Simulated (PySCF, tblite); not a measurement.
# C5H9GeN: geometry, infrared bands and NMR shifts

Wanted: the infrared bands and NMR shifts of C5H9GeN (`[H]/N=C\C1=C[CH2][GeH2][CH2]1`), by calculation.

The runs use tblite 0.8.0 and PySCF 2.14.0, with density-fitted response routines of our own; the level of theory stands in each step. All values are computed, except where a source is named. Atoms count from 0, in the outputs and in this text.

## 1. The molecule as given

16 atoms, charge 0, multiplicity 1; geometry from: force field or distance geometry start.

Bonds of the start (Å): N0–C1 1.31, C1–C2 1.47, C2–C3 1.36, C3–C4 1.50, C4–Ge5 1.92, Ge5–C6 1.93, C6–C2 1.50, N0–H7 1.04, C1–H8 1.07, C3–H9 1.07, C4–H10 1.12, C4–H11 1.11, Ge5–H12 1.54, Ge5–H13 1.54, C6–H14 1.11, C6–H15 1.10.

## 2. Relaxing the molecule with GFN2-xTB

What the job is given:

```
{"job": {"kind": "relax", "xc": "GFN2-xTB", "basis": "xTB"}, "charge": 0, "multiplicity": 1}
N      3.032000     0.111200     0.527000
C      2.075900     0.822500    -0.025100
C      0.682500     0.358300    -0.052500
C     -0.266500     1.135800    -0.638900
C     -1.682900     0.651100    -0.655100
Ge    -1.655800    -1.057900     0.215100
C      0.246700    -0.949500     0.529400
H      2.865100    -0.811600     0.975800
H      2.345600     1.770400    -0.452300
H     -0.020800     2.084800    -1.067100
H     -2.028300     0.537000    -1.713200
H     -2.340500     1.354500    -0.108200
H     -2.009900    -2.207000    -0.747500
H     -2.448100    -1.032400     1.541100
H      0.442400    -0.965400     1.626900
H      0.754900    -1.793000     0.033200
```

Command:

```
> OMP_NUM_THREADS=1 python probes_run.py task.json out
```

This one command runs all jobs of the session in turn.

**Question.** This job is followed by: GFN2-xTB harmonic vibrations, gas phase; GIAO PBE0/pcSseg-1 NMR shielding, non-relativistic, gas phase. Predict these results of the whole session: strongest single infrared mode (GFN2-xTB); zero-point energy (GFN2-xTB); ¹³C shifts against TMS (PBE0/pcSseg-1); ¹H shifts against TMS (PBE0/pcSseg-1, means over atoms taken as alike); ¹⁵N shifts against NH3 (PBE0/pcSseg-1); ⁷³Ge shifts against GeMe4 (PBE0/pcSseg-1); surface potential, least and greatest.

As calculated:

| quantity | value |
| --- | --- |
| strongest single infrared mode (GFN2-xTB) | 2018 cm⁻¹, 521 km/mol |
| zero-point energy (GFN2-xTB) | 75.7 kcal/mol |
| ¹³C shifts against TMS (PBE0/pcSseg-1) | 171.5, 149.7, 148.4, 20.6, 13.0 ppm |
| ¹H shifts against TMS (PBE0/pcSseg-1, means over atoms taken as alike) | 10.57, 8.35, 6.49, 4.37, 2.19, 1.78 ppm |
| ¹⁵N shifts against NH3 (PBE0/pcSseg-1) | 351.0 ppm |
| ⁷³Ge shifts against GeMe4 (PBE0/pcSseg-1) | -125 ppm |
| surface potential, least and greatest | -2.05 V and 1.14 V |

The optimisation took 32 steps and gained 0.443 eV; among the close pairs (by a distance rule), C4–Ge5 changed most, from 1.918 to 1.984 Å. All 42 modes are real, so the xTB geometry is a minimum. The strongest single mode, at 2018 cm⁻¹, moves mainly H12 and H13. Unscaled tight-binding wavenumbers are off by several per cent, some by more. Its intensities can rank the bands wrongly. At PBE0/pcSseg-1: The largest span, 651 ppm, is at N0, where the paramagnetic term is -408 ppm. By nearest atom (PBE0/pcSseg-1), the HOMO sits on C2, C3 about 28 % each; N0 18 % and the LUMO on C3 26 %; N0 22 %. Spin-orbit coupling is left out, which matters for shieldings and couplings at and beside the heavy atoms.

Wall time with 16 atoms in the input: PBE0/pcSseg-1 NMR shielding in PySCF, 70 s, on one thread of Arm Neoverse N1. The hosts were shared, so the times are rough.
